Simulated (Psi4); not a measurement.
**SiH3Se (SMILES [SiH2][SeH]) at UMN15-L/def2-SVPD (density fitting)**

What is the energy change on altering one bond length of SiH3Se at UMN15-L/def2-SVPD (density fitting)? 

The calculation is run with Psi4 1.11.

5 further runs of the same task are left out: 2 for a known fault of the program, 1 that didn't finish, 2 set aside as unsound or not needed.

**1. The system as given**

SiH3Se: 5 atoms, total charge 0, spin state doublet. As SMILES, `[SiH2][SeH]`. The shape is that of a PBE0-D4/def2-TZVP optimisation. This is one conformer, not always the lowest.

Bond lengths: Si1–Se2 2.272 Å, Si1–H3 1.492 Å, Si1–H4 1.489 Å, Se2–H5 1.469 Å. Angles: Si1–Se2–H5 93.1°, Se2–Si1–H3 111.1°, Se2–Si1–H4 104.9°, H3–Si1–H4 110.2°.

**2. Energy and gradient at UMN15-L/def2-SVPD (density fitting)**

File input.json:

```json
{
  "schema_name": "qcschema_input",
  "schema_version": 1,
  "molecule": {
    "schema_name": "qcschema_molecule",
    "schema_version": 2,
    "symbols": ["Si", "Se", "H", "H", "H"],
    "geometry": [0.11508432, -1.49628515, 0.38890564, 1.46756131, 2.23441217, -1.25080972, -2.46476978, -1.24003828, 1.4959072, 0.06462863, -3.27187181, -1.79297215, 0.91198183, 3.63451026, 1.08092334],
    "molecular_charge": 0,
    "molecular_multiplicity": 2
  },
  "driver": "gradient",
  "model": {
    "method": "mn15-l",
    "basis": "def2-SVPD"
  },
  "keywords": {
    "reference": "uks",
    "scf_type": "df"
  }
}
```

Launch:

```bash
psi4 --qcschema input.json -n 1 --memory 1600MB
```

stdout:

```text
[...]
  Running in c1 symmetry.
[...]
  Nuclear repulsion =  147.937373213038853
[...]
  Multiplicity = 2
[...]
  Nalpha       = 26
  Nbeta        = 25
[...]
    Number of basis functions: 89
[...]
   @DF-UKS iter   1: -2691.65465893312648   -1.84912e+00   2.20194e-02 ADIIS/DIIS
[...]
   @DF-UKS iter  14: -2692.39207113929569   -3.18323e-12   7.92175e-09 DIIS
[...]
   @S^2 Observed:                7.551363780E-01
[...]
    Orbital Energies [Eh]
    ---------------------
    Alpha Occupied:
       1A   -453.157332     2A    -65.881702     3A    -57.725904
       4A    -52.001601     5A    -52.000191     6A    -51.998273
       7A     -7.756243     8A     -5.747393     9A     -5.742899
      10A     -5.735301    11A     -5.337497    12A     -3.645776
      13A     -3.643856    14A     -3.642182    15A     -2.051835
      16A     -2.051287    17A     -2.045682    18A     -2.042590
      19A     -2.041627    20A     -0.687597    21A     -0.495926
      22A     -0.391068    23A     -0.339957    24A     -0.321112
      25A     -0.265247    26A     -0.192651
    Alpha Virtual:
[...]
  @DF-UKS Final Energy: -2692.39207113929569
   => Energetics <=
    Nuclear Repulsion Energy =            147.9373732130388532
    One-Electron Energy =               -4039.6503683826149427
    Two-Electron Energy =                1308.4164087113999813
    DFT Exchange-Correlation Energy =    -109.0954846811197285
    Empirical Dispersion Energy =           0.0000000000000000
    VV10 Nonlocal Energy =                  0.0000000000000000
    Total Energy =                      -2692.3920711392956946
[...]
 Multipole Moments:
 ------------------------------------------------------------------------------------
     Multipole            Electronic (a.u.)      Nuclear  (a.u.)        Total (a.u.)
 ------------------------------------------------------------------------------------
 L = 1.  Multiply by 2.5417464519 to convert [e a0] to [Debye]
 Dipole X            :          4.6254864           -4.6975780           -0.0720916
 Dipole Y            :          8.3311082           -8.3062350            0.0248732
 Dipole Z            :         -4.0323100            4.2970596            0.2647495
 Magnitude           :                                                    0.2755144
[...]
  -Total Gradient:
     Atom            X                  Y                   Z
    ------   -----------------  -----------------  -----------------
       1       -0.002219536736     0.001193409492    -0.001878332718
       2       -0.000753496346    -0.002181662197     0.000976178797
       3        0.003240383230    -0.000338223169    -0.001347677085
       4       -0.000017371684     0.002411395397     0.002516354946
       5       -0.000197557268    -0.001116596785    -0.000493547781
[...]
```

The result, in JSON:

```text
{
 "driver": "gradient",
 "model": {
  "method": "mn15-l",
  "basis": "def2-SVPD"
 },
 "success": true,
 "return_result": [-0.002219536735747013, 0.0011934094920504866, -0.0018783327182566034, -0.0007534963462163258, -0.002181662196507398, 0.0009761787967518809, 0.003240383229629329, -0.00033822316905442705, -0.0013476770854039255, -1.7371684191207562e-05, 0.00241139539669534, 0.0025163549458853685, -0.00019755726752502395, -0.0011165967849870728, -0.0004935477814826117],
 "properties": {
  "calcinfo_nbasis": 89,
  "calcinfo_nmo": 89,
  "calcinfo_nalpha": 26,
  "calcinfo_nbeta": 25,
  "calcinfo_natom": 5,
  "nuclear_repulsion_energy": 147.93737321303885,
  "return_energy": -2692.3920711392957,
  "return_gradient": [-0.002219536735747013, 0.0011934094920504866, -0.0018783327182566034, -0.0007534963462163258, -0.002181662196507398, 0.0009761787967518809, 0.003240383229629329, -0.00033822316905442705, -0.0013476770854039255, -1.7371684191207562e-05, 0.00241139539669534, 0.0025163549458853685, -0.00019755726752502395, -0.0011165967849870728, -0.0004935477814826117],
  "scf_one_electron_energy": -4039.650368382615,
  "scf_two_electron_energy": 1308.4164087114,
  "scf_xc_energy": -109.09548468111973,
  "scf_dipole_moment": [-0.0720915926268173, 0.024873236832840817, 0.2647495269048239],
  "scf_total_energy": -2692.3920711392957,
  "scf_total_gradient": [-0.002219536735747013, 0.0011934094920504866, -0.0018783327182566034, -0.0007534963462163258, -0.002181662196507398, 0.0009761787967518809, 0.003240383229629329, -0.00033822316905442705, -0.0013476770854039255, -1.7371684191207562e-05, 0.00241139539669534, 0.0025163549458853685, -0.00019755726752502395, -0.0011165967849870728, -0.0004935477814826117],
  "scf_iterations": 14
 }
}
```

It took 12 s on 1 thread of AMD EPYC 9R45 (Zen 5), shared host; peak memory 0.84 GiB.

**3. The distorted shape**

File calc.py:

```python
import psi4

psi4.set_memory(1600000000)
psi4.set_num_threads(1)
psi4.core.set_output_file('psi4.out', False)

geom = psi4.geometry("""
0 2
Si    -0.440081    -2.173715     0.813179
Se     0.776600     1.182400    -0.661900
H     -1.805281    -2.038115     1.398979
H     -0.466781    -3.113315    -0.341421
H      0.482600     1.923300     0.572000
""")

psi4.set_options(dict(basis='def2-SVPD', reference='uks', scf_type='df'))

e, wfn = psi4.gradient("mn15-l", return_wfn=True)
print('gradient / Eh bohr^-1')
print(e.np.round(6))
print(f'energy = {wfn.energy():.10f} Eh')
for k, v in sorted(psi4.core.scalar_variables().items()):
    print(f'{k:45s} {v:18.10f}')
```

Launch:

```bash
python calc.py
```

psi4.out:

```text
[...]
  Running in c1 symmetry.
[...]
  Nuclear repulsion =   97.508303537821774
[...]
  Multiplicity = 2
[...]
  Nalpha       = 26
  Nbeta        = 25
[...]
    Number of basis functions: 89
[...]
   @DF-UKS iter   1: -2691.28988969277907   -1.86978e+00   2.27708e-02 DIIS/ADIIS
[...]
   @DF-UKS iter  30: -2692.29447339169383    0.00000e+00   2.63805e-09 DIIS
[...]
   @S^2 Observed:                9.921195076E-01
[...]
    Orbital Energies [Eh]
    ---------------------
    Alpha Occupied:
       1A   -453.152795     2A    -65.900912     3A    -57.720739
       4A    -51.997501     5A    -51.995800     6A    -51.992054
       7A     -7.749246     8A     -5.742116     9A     -5.738372
      10A     -5.725005    11A     -5.356233    12A     -3.669052
      13A     -3.659498    14A     -3.657823    15A     -2.049076
      16A     -2.048432    17A     -2.038795    18A     -2.034812
      19A     -2.032795    20A     -0.655660    21A     -0.500120
      22A     -0.362873    23A     -0.357048    24A     -0.261430
      25A     -0.232134    26A     -0.229857
    Alpha Virtual:
[...]
  @DF-UKS Final Energy: -2692.29447339169383
   => Energetics <=
    Nuclear Repulsion Energy =             97.5083035378217744
    One-Electron Energy =               -3938.9024001211059840
    Two-Electron Energy =                1258.0792541824862383
    DFT Exchange-Correlation Energy =    -108.9796309908957568
    Empirical Dispersion Energy =           0.0000000000000000
    VV10 Nonlocal Energy =                  0.0000000000000000
    Total Energy =                      -2692.2944733916938276
[...]
 Multipole Moments:
 ------------------------------------------------------------------------------------
     Multipole            Electronic (a.u.)      Nuclear  (a.u.)        Total (a.u.)
 ------------------------------------------------------------------------------------
 L = 1.  Multiply by 2.5417464519 to convert [e a0] to [Debye]
 Dipole X            :          6.3892867           -6.7891648           -0.3998781
 Dipole Y            :         13.4443583          -14.0757057           -0.6313474
 Dipole Z            :         -6.4253517            6.8328561            0.4075044
 Magnitude           :                                                    0.8512120
[...]
  -Total Gradient:
     Atom            X                  Y                   Z
    ------   -----------------  -----------------  -----------------
       1       -0.023770441814    -0.021095849998    -0.005505461868
       2        0.003100604301     0.009717605051    -0.002559602744
       3        0.010916045669     0.004692865641     0.003328985427
       4        0.009254453800     0.006735445299     0.006065067772
       5        0.000552264962    -0.000107639561    -0.001493675942
[...]
```

The script printed:

```text
gradient / Eh bohr^-1
[[-0.02377  -0.021096 -0.005505]
 [ 0.003101  0.009718 -0.00256 ]
 [ 0.010916  0.004693  0.003329]
 [ 0.009254  0.006735  0.006065]
 [ 0.000552 -0.000108 -0.001494]]
energy = -2692.2944733917 Eh
CURRENT ENERGY                                  -2692.2944733917
CURRENT REFERENCE ENERGY                        -2692.2944733917
DD SOLVATION ENERGY                                 0.0000000000
DFT FUNCTIONAL TOTAL ENERGY                     -2692.2944733917
DFT TOTAL ENERGY                                -2692.2944733917
DFT VV10 ENERGY                                     0.0000000000
DFT XC ENERGY                                    -108.9796309909
GRID ELECTRONS ALPHA                               25.9999991189
GRID ELECTRONS BETA                                24.9999990719
GRID ELECTRONS TOTAL                               50.9999981909
NUCLEAR REPULSION ENERGY                           97.5083035378
ONE-ELECTRON ENERGY                             -3938.9024001211
PCM POLARIZATION ENERGY                             0.0000000000
PE ENERGY                                           0.0000000000
SCF ITERATION ENERGY                            -2692.2944733917
SCF ITERATIONS                                     30.0000000000
SCF TOTAL ENERGY                                -2692.2944733917
TWO-ELECTRON ENERGY                              1258.0792541825
XC GRID RADIAL POINTS                              75.0000000000
XC GRID SPHERICAL POINTS                          302.0000000000
XC GRID TOTAL POINTS                           110396.0000000000
```

It took 20 s on 1 thread of AMD EPYC 9R45 (Zen 5), shared host; peak memory 0.79 GiB.

**4. What came out**

At UMN15-L/def2-SVPD (density fitting):

```
                                                           quantity           value
                                          first shape: total energy  -2692.39207 Eh
                                         first shape: dipole moment          0.70 D
                    first shape: HOMO energy (highest over α and β)        -5.24 eV
                     first shape: LUMO energy (lowest over α and β)        -3.10 eV
                                                  first shape: ⟨S²⟩           0.755
                              first shape: largest force on an atom      0.181 eV/Å
                                      distorted shape: total energy  -2692.29447 Eh
                                     distorted shape: dipole moment          2.16 D
                distorted shape: HOMO energy (highest over α and β)        -5.73 eV
                 distorted shape: LUMO energy (lowest over α and β)        -4.73 eV
                                              distorted shape: ⟨S²⟩           0.992
                          distorted shape: largest force on an atom      1.659 eV/Å
energy change with the Si1–Se2 bond stretched from 2.272 to 3.863 Å        2.656 eV
```

What this shows: With the Si1–Se2 bond stretched from 2.272 to 3.863 Å the energy rises by 2.66 eV (61 kcal/mol). The first shape isn't relaxed at this level, so the change isn't measured from a minimum. ⟨S²⟩ (distorted shape) is 0.99 where a pure doublet has 0.75: the reference is spin-contaminated.
